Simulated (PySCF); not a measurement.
# quartet SiBr at 6 levels

Aim: a comparison of 6 runs (UBHLYP/def2-TZVPPD, UBLYP/def2-TZVPPD, UM06-2X/def2-TZVPPD, UM06-L/def2-TZVPPD, UPBE/def2-TZVPPD, USVWN5/def2-TZVPPD) of quartet SiBr. Input form: a Python script.

The results are computed with PySCF 2.14.0.

## Step 1: The system as given

SiBr: 2 atoms, total charge 0, spin state quartet. SMILES of the parent species: `[Si]Br`. Geometry: relaxed at GFN2-xTB. That shape belongs to the parent species and isn't relaxed for this state.

Bond lengths: Si1–Br2 2.343 Å.

## Step 2: The energy at UBHLYP/def2-TZVPPD (run 1)

Contents of run.py:

```python
from pyscf import gto, dft

molecule = gto.M(
    atom=[
    ('Si', (0.000000, 0.000000, 0.000000)),
    ('Br', (0.000000, 0.000000, 2.342620)),
],
    verbose=4,
    charge=0,
    spin=3,
    max_memory=1860,
    basis='def2-tzvppd',
)

calc0 = dft.UKS(molecule)
calc0.xc = 'bhandhlyp'
calc0.grids.level = 5
calc0.conv_tol = 1e-10
calc0.kernel()
if not calc0.converged:
    calc0 = calc0.newton().run(calc0.mo_coeff, calc0.mo_occ)

etot = calc0.e_tot
print('E = %.10f Eh' % etot)
```

Command:

```console
$ OMP_NUM_THREADS=1 python run.py
```

Output:

```text
PySCF version 2.14.0

[... 51 lines left out ...]
WARN: HOMO -0.0989477706296919 >= LUMO -0.323107410089367
[... 54 lines left out ...]
converged SCF energy = -2863.50822240985  <S^2> = 3.7578159  2S+1 = 4.003906
E = -2863.5082224099 Eh
```

Run time: 21 s. Hardware: 1 thread of Arm Neoverse V1, shared host; peak memory 0.52 GiB.

## Step 3: The energy at UBLYP/def2-TZVPPD (run 2)

Contents of run.py:

```python
from pyscf import gto, dft

molecule = gto.M(
    atom='''
Si     0.000000     0.000000     0.000000
Br     0.000000     0.000000     2.342620
''',
    spin=3,
    verbose=4,
    max_memory=1860,
    basis='def2-tzvppd',
)

mf = dft.UKS(molecule)
mf.xc = 'blyp'
mf.conv_tol = 1e-10
mf.grids.level = 5
mf.kernel()
if not mf.converged:
    mf = mf.newton().run(mf.mo_coeff, mf.mo_occ)

e_final = mf.e_tot
print(f'total energy: {e_final:.8f} hartree')
```

Command:

```console
$ OMP_NUM_THREADS=1 python run.py
```

Output:

```text
PySCF version 2.14.0

[... 53 lines left out ...]
[... the frontier-level lines of each cycle are left out ...]
[... 11 lines left out ...]
[... 11 lines left out ...]
[... 11 lines left out ...]
[... 11 lines left out ...]
[... 1 line left out ...]
cycle= 9 E= -2863.54509621641  delta_E= -3.53e-09  |g|= 1.03e-05  |ddm|= 0.000115


cycle= 10 E= -2863.5450962165  delta_E= -8.46e-11  |g|= 4.15e-06  |ddm|= 1.8e-05


Extra cycle  E= -2863.54509621645  delta_E= 5e-11  |g|= 9.34e-06  |ddm|= 1.61e-05
converged SCF energy = -2863.54509621645  <S^2> = 3.7520532  2S+1 = 4.0010265
total energy: -2863.54509622 hartree
```

It took 15 s on 1 thread of Arm Neoverse V1, shared host; peak memory 0.52 GiB.

Runs 3 to 5 aren't shown in full; the table further down has their settings and results.

## Step 4: The energy at USVWN5/def2-TZVPPD (run 6)

Contents of job.py:

```python
from pyscf import gto, dft

mol = gto.M(
    atom='Si 0.000000 0.000000 0.000000; Br 0.000000 0.000000 2.342620',
    verbose=4,
    max_memory=1860,
    spin=3,
    basis='def2-tzvppd',
)

ks = dft.UKS(mol)
ks.xc = 'svwn'
ks.conv_tol = 1e-10
ks.grids.level = 5
ks.kernel()
if not ks.converged:
    ks = ks.newton().run(ks.mo_coeff, ks.mo_occ)

energy = ks.e_tot
print('E = %.10f Eh' % energy)
```

Command:

```console
$ OMP_NUM_THREADS=1 python job.py
```

Output:

```text
PySCF version 2.14.0

[... 60 lines left out ...]
[... the frontier-level lines of each cycle are left out ...]
[... 17 lines left out ...]
[... 17 lines left out ...]
[... 17 lines left out ...]
[... 1 line left out ...]
cycle= 11 E= -2858.81586711367  delta_E= -1.65e-09  |g|= 6.87e-06  |ddm|= 5.2e-05


cycle= 12 E= -2858.81586711371  delta_E= -4e-11  |g|= 1.15e-06  |ddm|= 7.49e-06


Extra cycle  E= -2858.8158671137  delta_E= 7.28e-12  |g|= 2.81e-06  |ddm|= 5.2e-06
converged SCF energy = -2858.8158671137  <S^2> = 3.7512207  2S+1 = 4.0006103
E = -2858.8158671137 Eh
```

Run time: 11 s. Hardware: 1 thread of Arm Neoverse V1, shared host; peak memory 0.35 GiB.

## Step 5: All runs side by side

```csv
run,level,energy (Eh),dipole moment (D),HOMO energy (eV),⟨S²⟩,wall time
1,UBHLYP/def2-TZVPPD,-2863.508222,0.75,-6.66,3.758,21 s
2,UBLYP/def2-TZVPPD,-2863.545096,0.34,-4.43,3.752,15 s
3,UM06-2X/def2-TZVPPD,-2863.537552,0.95,-6.68,3.755,41 s
4,UM06-L/def2-TZVPPD,-2863.412712,0.44,-4.80,3.756,39 s
5,UPBE/def2-TZVPPD,-2862.988298,0.43,-4.78,3.752,15 s
6,USVWN5/def2-TZVPPD,-2858.815867,0.42,-4.78,3.751,11 s
```

## Step 6: Outcome

| quantity | value |
| --- | --- |
| run 6: total energy | -2858.81587 Eh |
| run 6: dipole moment | 0.42 D |
| run 6: HOMO energy (highest over α and β) | -4.78 eV |
| run 6: ⟨S²⟩ | 3.751 |

In words: The dipole moment (its size) runs from 0.34 D (UBLYP/def2-TZVPPD) to 0.95 D (UM06-2X/def2-TZVPPD). Totals of different functionals can't be ranked against each other. All runs together took 2.4 min, the longest 41 s.
